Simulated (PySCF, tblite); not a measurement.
# C5H8BCl3Si: geometry, infrared bands and NMR shifts

Aim: predict the infrared bands and NMR shifts of C5H8BCl3Si (`C[C@@]1(B(Cl)Cl)C=C(Cl)C[SiH2]1`).

Computed with tblite 0.8.0 and PySCF 2.14.0, with density-fitted response routines of our own, on a single molecule in the gas phase. Atoms count from 0, in the outputs and in this text.

**1. Starting geometry**

18 atoms, charge 0, multiplicity 1; geometry from: force field or distance geometry start.

Bonds of the start (Å): C0–C1 1.48, C1–B2 1.59, B2–Cl3 1.86, B2–Cl4 1.84, C1–C5 1.49, C5–C6 1.29, C6–Cl7 1.81, C6–C8 1.47, C8–Si9 1.87, Si9–C1 1.89, C0–H10 1.13, C0–H11 1.12, C0–H12 1.12, C5–H13 1.11, C8–H14 1.12, C8–H15 1.10, Si9–H16 1.46, Si9–H17 1.45.

**2. Optimising the geometry with GFN2-xTB**

The job: settings as JSON, then the geometry in Å.

```
{"job": {"kind": "relax", "xc": "GFN2-xTB", "basis": "xTB"}, "charge": 0, "multiplicity": 1}
C     -1.550300    -0.444600    -1.312500
C     -0.637700    -0.196100    -0.176600
B     -1.351500     0.048900     1.219500
Cl    -2.697400     1.328600     1.256200
Cl    -0.844800    -0.724900     2.813900
C      0.433300    -1.220100    -0.047300
C      1.593500    -0.801100     0.319000
Cl     2.986300    -1.943000     0.510300
C      1.802800     0.618400     0.619200
Si     0.447200     1.331800    -0.457900
H     -2.329000    -1.208300    -1.036000
H     -1.006300    -0.756400    -2.237400
H     -2.135400     0.490900    -1.494000
H      0.214300    -2.288400    -0.273400
H      1.578100     0.810900     1.700200
H      2.799200     0.993800     0.346000
H      0.854100     1.438600    -1.852400
H     -0.165100     2.527200     0.091700
```

Run with:

```sh
$ OMP_NUM_THREADS=1 python probes_run.py task.json out
```

This one command runs all jobs of the session in turn.

What it wrote:

```text
step      E/eV     max force
  0    -855.00665    3.309
  1    -855.33535    2.573
  2    -855.50090    0.994
  3    -855.57465    0.643
  4    -855.60834    0.525
  5    -855.62271    0.348
  6    -855.63550    0.299
  7    -855.64262    0.227
  8    -855.65014    0.264
  9    -855.65635    0.229
 10    -855.66269    0.187
 11    -855.66768    0.171
 12    -855.67130    0.127
 13    -855.67418    0.131
 14    -855.67706    0.135
 15    -855.68020    0.139
 16    -855.68370    0.148
 17    -855.68761    0.191
 18    -855.69206    0.202
 19    -855.69688    0.201
 20    -855.70168    0.195
 21    -855.70640    0.202
 22    -855.71096    0.206
 23    -855.71508    0.153
 24    -855.71882    0.159
 25    -855.72241    0.134
 26    -855.72595    0.159
 27    -855.72941    0.145
 28    -855.73282    0.115
 29    -855.73632    0.133
 30    -855.73977    0.152
 31    -855.74265    0.121
 32    -855.74491    0.112
 33    -855.74721    0.136
 34    -855.75025    0.176
 35    -855.75393    0.185
 36    -855.75722    0.158
 37    -855.75910    0.157
 38    -855.76123    0.095
 39    -855.76291    0.097
 40    -855.76505    0.088
 41    -855.76642    0.074
 42    -855.76736    0.062
 43    -855.76820    0.066
 44    -855.76921    0.082
 45    -855.77017    0.070
 46    -855.77105    0.090
 47    -855.77193    0.104
 48    -855.77300    0.094
 49    -855.77419    0.082
 50    -855.77521    0.081
 51    -855.77599    0.069
 52    -855.77678    0.091
 53    -855.77793    0.098
 54    -855.77960    0.124
 55    -855.78144    0.123
 56    -855.78265    0.084
 57    -855.78330    0.047
 58    -855.78386    0.057
 59    -855.78436    0.065
 60    -855.78480    0.058
 61    -855.78518    0.046
 62    -855.78555    0.038
 63    -855.78591    0.044
 64    -855.78618    0.045
 65    -855.78648    0.041
 66    -855.78678    0.036
 67    -855.78710    0.037
 68    -855.78734    0.035
 69    -855.78755    0.038
 70    -855.78780    0.038
 71    -855.78812    0.047
 72    -855.78845    0.041
 73    -855.78869    0.031
 74    -855.78884    0.030
 75    -855.78896    0.026
 76    -855.78912    0.030
 77    -855.78930    0.035
 78    -855.78946    0.035
 79    -855.78962    0.029
 80    -855.78979    0.029
 81    -855.78997    0.033
 82    -855.79016    0.029
 83    -855.79035    0.033
 84    -855.79055    0.041
 85    -855.79078    0.039
 86    -855.79104    0.043
 87    -855.79130    0.040
 88    -855.79156    0.033
 89    -855.79174    0.033
 90    -855.79185    0.024
 91    -855.79191    0.014
 92    -855.79194    0.013
 93    -855.79196    0.009
```

Along the way: (not every step is listed)

```csv
step,energy from step 0 (eV),largest force (eV/Å)
0,0.0000,3.3087
1,-0.3287,2.5734
2,-0.4942,0.9944
3,-0.5680,0.6428
4,-0.6017,0.5249
5,-0.6161,0.3477
6,-0.6288,0.2992
7,-0.6360,0.2266
8,-0.6435,0.2643
16,-0.6771,0.1475
24,-0.7122,0.1586
32,-0.7383,0.1116
40,-0.7584,0.0883
48,-0.7663,0.0937
56,-0.7760,0.0840
64,-0.7795,0.0447
72,-0.7818,0.0408
80,-0.7831,0.0287
88,-0.7849,0.0335
89,-0.7851,0.0329
90,-0.7852,0.0237
91,-0.7853,0.0142
92,-0.7853,0.0132
93,-0.7853,0.0086
```

Distances of close pairs at the start and the end, largest changes first:

```csv
bond,before (Å),after (Å),change (Å)
B2–Cl3,1.858,1.722,-0.135
B2–Cl4,1.843,1.728,-0.115
C6–Cl7,1.811,1.731,-0.080
C1–Si9,1.895,1.954,+0.059
C0–C1,1.478,1.535,+0.057
C0–H10,1.125,1.089,-0.037
C5–C6,1.287,1.323,+0.036
C5–H13,1.114,1.079,-0.035
```

The final coordinates are the input of the step that follows.

**3. Vibrational analysis with GFN2-xTB**

The job: settings as JSON, then the geometry in Å.

```
{"job": {"kind": "ir", "xc": "GFN2-xTB", "basis": "xTB"}, "charge": 0, "multiplicity": 1}
C     -1.449700    -0.424895    -1.377939
C     -0.691752    -0.145437    -0.072366
B     -1.616598     0.077970     1.174122
Cl    -3.256539     0.579676     1.015657
Cl    -0.955770    -0.042572     2.765964
C      0.329870    -1.229549     0.162523
C      1.593297    -0.896834     0.367839
Cl     2.830668    -2.070928     0.662831
C      2.005284     0.540514     0.366176
Si     0.436044     1.443269    -0.224804
H     -2.003769    -1.359045    -1.304146
H     -0.756347    -0.505523    -2.211956
H     -2.158013     0.372426    -1.587001
H     -0.008682    -2.253783     0.158124
H      2.306377     0.837271     1.372203
H      2.874710     0.687559    -0.274142
H      0.470714     1.834649    -1.635351
H      0.041446     2.561550     0.630609
```

What it wrote:

```text
mode    cm-1     km/mol
  1      23.0      0.13
  2      38.1      0.33
  3      72.1      0.64
  4     102.2      0.40
  5     168.1      0.82
  6     197.9      3.52
  7     208.9      0.17
  8     237.8      2.34
  9     254.9      0.12
 10     312.5      0.78
 11     337.1      2.73
 12     343.0      1.78
 13     405.2      2.28
 14     449.9      2.54
 15     456.5     27.97
 16     475.2      9.82
 17     520.4      8.34
 18     540.7     22.41
 19     649.9    165.75
 20     668.2     39.05
 21     752.0     46.32
 22     756.4     29.35
 23     757.9     79.46
 24     769.8    262.99
 25     821.7    105.76
 26     845.6      3.60
 27     908.6    101.12
 28     982.7    140.34
 29    1023.7     13.05
 30    1087.6     31.18
 31    1091.4      8.52
 32    1129.7     42.13
 33    1181.5     41.37
 34    1205.1     74.41
 35    1258.5     20.32
 36    1411.2      7.14
 37    1443.7     14.95
 38    1495.0      8.81
 39    1503.6      8.71
 40    1696.8     11.35
 41    2268.0    339.98
 42    2287.0    203.07
 43    2968.0     10.68
 44    2996.8      7.65
 45    3019.0     21.06
 46    3029.9     22.30
 47    3042.9     23.63
 48    3094.0     15.35
```

Which atoms move in the most intense modes:

```csv
cm⁻¹,km/mol,atoms
650,165.8,"H16 48 %, H17 39 %"
758,79.5,B2 64 %
770,263.0,"H17 35 %, H16 29 %, Si9 13 %"
822,105.8,"C8 26 %, C6 25 %, C5 19 %"
909,101.1,"B2 32 %, C5 21 %, C1 16 %, C0 10 %"
983,140.3,"H12 26 %, B2 17 %, H11 17 %, C0 12 %"
2268,340.0,H16 92 %
2287,203.1,H17 92 %
```

**4. NMR shieldings: PBE0/pcSseg-1**

Settings changed since step 3:

```diff
@@ -1,2 +1,2 @@
-{"job": {"kind": "ir", "xc": "GFN2-xTB", "basis": "xTB"}, "charge": 0, "multiplicity": 1}
+{"job": {"kind": "nmr", "xc": "PBE0", "basis": "pcSseg-1"}, "charge": 0, "multiplicity": 1}
 C     -1.449700    -0.424895    -1.377939
```

Level: GIAO PBE0/pcSseg-1 NMR shielding, non-relativistic, gas phase.

What it wrote:

```text
coarse grid: 17976 points
cycle   1  E = -1889.3236229790  dE =  1.396e+00  |g| = 4.550e-01  |ddm| = 4.121e+00
cycle   2  E = -1889.3080190353  dE =  1.560e-02  |g| = 5.358e-01  |ddm| = 8.839e-01
cycle   3  E = -1889.3763761691  dE = -6.836e-02  |g| = 9.941e-02  |ddm| = 5.187e-01
cycle   4  E = -1889.3783728845  dE = -1.997e-03  |g| = 4.780e-02  |ddm| = 1.445e-01
cycle   5  E = -1889.3789123644  dE = -5.395e-04  |g| = 1.174e-02  |ddm| = 5.386e-02
cycle   6  E = -1889.3789475452  dE = -3.518e-05  |g| = 2.603e-03  |ddm| = 1.643e-02
cycle   7  E = -1889.3789490425  dE = -1.497e-06  |g| = 9.386e-04  |ddm| = 3.679e-03
final grid: 157392 points
cycle   8  E = -1889.4321911715  dE = -5.104e-05  |g| = 8.187e-03  |ddm| = 3.837e-02
cycle   9  E = -1889.4321818424  dE =  9.329e-06  |g| = 9.631e-03  |ddm| = 1.797e-02
cycle  10  E = -1889.4322058958  dE = -2.405e-05  |g| = 1.601e-03  |ddm| = 1.171e-02
cycle  11  E = -1889.4322064117  dE = -5.159e-07  |g| = 4.918e-04  |ddm| = 2.290e-03
cycle  12  E = -1889.4322064705  dE = -5.872e-08  |g| = 1.318e-04  |ddm| = 5.572e-04
cycle  13  E = -1889.4322064743  dE = -3.838e-09  |g| = 4.399e-05  |ddm| = 1.563e-04
cycle  14  E = -1889.4322064747  dE = -4.484e-10  |g| = 1.004e-05  |ddm| = 5.152e-05
converged SCF energy = -1889.4322064747

GIAO shielding tensors (ppm)
atom      isotropic    diamagn.    paramagn.     s11        s22        s33       span
  0 C      161.745     244.513     -82.768    149.759    156.254    179.222     29.463
  1 C      140.386     253.920    -113.534    116.465    143.439    161.254     44.789
  2 B       39.710     190.872    -151.162     -7.143     43.334     82.941     90.084
  3 Cl     703.625    1147.576    -443.951    436.605    736.335    937.935    501.330
  4 Cl     686.293    1148.164    -461.871    411.615    733.913    913.350    501.736
  5 C       43.719     254.437    -210.718    -54.991     67.929    118.219    173.210
  6 C       40.668     256.421    -215.753    -54.999     79.748     97.254    152.253
  7 Cl     708.230    1145.716    -437.486    501.588    636.477    986.625    485.037
  8 C      162.350     253.379     -91.029    134.856    156.687    195.508     60.653
  9 Si     359.493     880.327    -520.834    306.621    356.799    415.058    108.438
 10 H       30.159      29.718       0.440     26.413     27.328     36.734     10.321
 11 H       30.517      29.937       0.580     25.741     29.340     36.470     10.729
 12 H       29.781      29.946      -0.165     25.282     28.877     35.183      9.901
 13 H       26.050      32.655      -6.605     23.862     25.163     29.126      5.264
 14 H       29.476      29.707      -0.230     26.210     27.307     34.913      8.703
 15 H       29.719      29.632       0.087     24.954     28.117     36.086     11.132
 16 H       27.525      29.499      -1.974     23.662     25.892     33.022      9.360
 17 H       27.265      28.996      -1.731     23.933     26.088     31.773      7.841
```

Run time: 45 s. Hardware: 1 thread of Arm Neoverse V2, shared host; peak memory 1.1 GiB.

The references, computed at this level on geometries of the same kind, shield at (ppm): ¹H TMS 31.72, ¹³C TMS 186.9, ²⁹Si TMS 349.2, ¹¹B BF3·OEt2 100.1, ³⁵Cl HCl 950. Their shielding less the atom's gives the shift. The references are single molecules in the gas phase. Atoms listed in one row are averaged.

```csv
atoms,environment,σ (ppm),δ (ppm),δ scaled to CDCl3
C6,fully substituted alkene carbon,40.7,146.3,140.8
C5,alkene CH,43.7,143.2,137.9
C1,allylic fully substituted sp3 carbon bonded to B and Si,140.4,46.5,43.5
C0,methyl carbon,161.7,25.2,22.7
C8,allylic sp3 CH2 bonded to Si,162.4,24.6,22.1
H13,hydrogen on an alkene CH,26.05,5.67,5.45
H17,"hydrogen on a silicon bonded to 2 C, in a 5-membered ring",27.26,4.45,–
H16,"hydrogen on a silicon bonded to 2 C, in a 5-membered ring",27.53,4.19,–
H14,hydrogen on an allylic sp3 CH2 bonded to Si,29.48,2.24,2.22
H15,hydrogen on an allylic sp3 CH2 bonded to Si,29.72,2.00,1.99
"H10, H11, H12",hydrogen on a methyl carbon,30.15,1.56,1.58
B2,"boron bonded to C, 2 Cl",39.7,60.4,–
"Cl3, Cl4",chlorine bonded to B,695,255,–
Cl7,chlorine bonded to C,708,242,–
Si9,"silicon bonded to 2 C, 2 H, in a 5-membered ring",359.5,-10.3,–
```

The scaled column applies a straight-line fit of computed shieldings to shifts measured in CDCl3, with any fitted terms for Cl, Br or S neighbours (root-mean-square error 0.16 ppm for H, 1.9 ppm for C).

The run also stored atomic charges by several schemes (e):

```csv
atoms,Mulliken,IAO,Hirshfeld,ESP fit
C0,-0.15,-0.40,-0.13,-0.50
C1,-0.83,-0.34,-0.13,0.59
B2,0.53,0.12,0.15,-0.04
"Cl3, Cl4",-0.17,-0.04,-0.05,-0.09
C5,0.11,-0.16,-0.07,-0.32
C6,-0.25,-0.01,0.01,-0.12
Cl7,-0.08,-0.04,-0.04,-0.07
C8,-0.39,-0.55,-0.17,-0.15
Si9,0.72,0.77,0.36,0.26
```

Mayer bond orders: C0–C1 1.02, C1–B2 0.96, B2–Cl3 1.18, B2–Cl4 1.16, C1–C5 0.99, C5–C6 1.78, C6–Cl7 1.07, C6–C8 1.04, C8–Si9 0.89, Si9–C1 0.78.

Ring of atoms C1, C5, C6, C8, Si9: NICS(0) -3.2, NICS(1) -2.7, NICS(1)zz -1.9 ppm (means of both faces).

**5. What came out**

```
                                                                quantity                                   value
                               strongest single infrared mode (GFN2-xTB)                   2268 cm⁻¹, 340 km/mol
                                            zero-point energy (GFN2-xTB)                           73.3 kcal/mol
                                  ¹³C shifts against TMS (PBE0/pcSseg-1)      146.3, 143.2, 46.5, 25.2, 24.6 ppm
  ¹H shifts against TMS (PBE0/pcSseg-1, means over atoms taken as alike)  5.67, 4.45, 4.19, 2.24, 2.00, 1.56 ppm
                             ¹¹B shifts against BF3·OEt2 (PBE0/pcSseg-1)                                60.4 ppm
³⁵Cl shifts against HCl (PBE0/pcSseg-1, means over atoms taken as alike)                            255, 242 ppm
                                 ²⁹Si shifts against TMS (PBE0/pcSseg-1)                               -10.3 ppm
```

What this shows: Over 93 steps the energy fell by 0.785 eV; of the close pairs, B2–Cl3 changed most, 1.858 to 1.722 Å. All 48 modes are real, so the xTB geometry is a minimum. The strongest single mode, at 2268 cm⁻¹, moves mainly H16. Unscaled tight-binding wavenumbers are off by several per cent, some by more. Its intensities can rank the bands wrongly. The most deshielded hydrogen is H13 (hydrogen on an alkene CH), at 5.67 ppm: olefinic region.
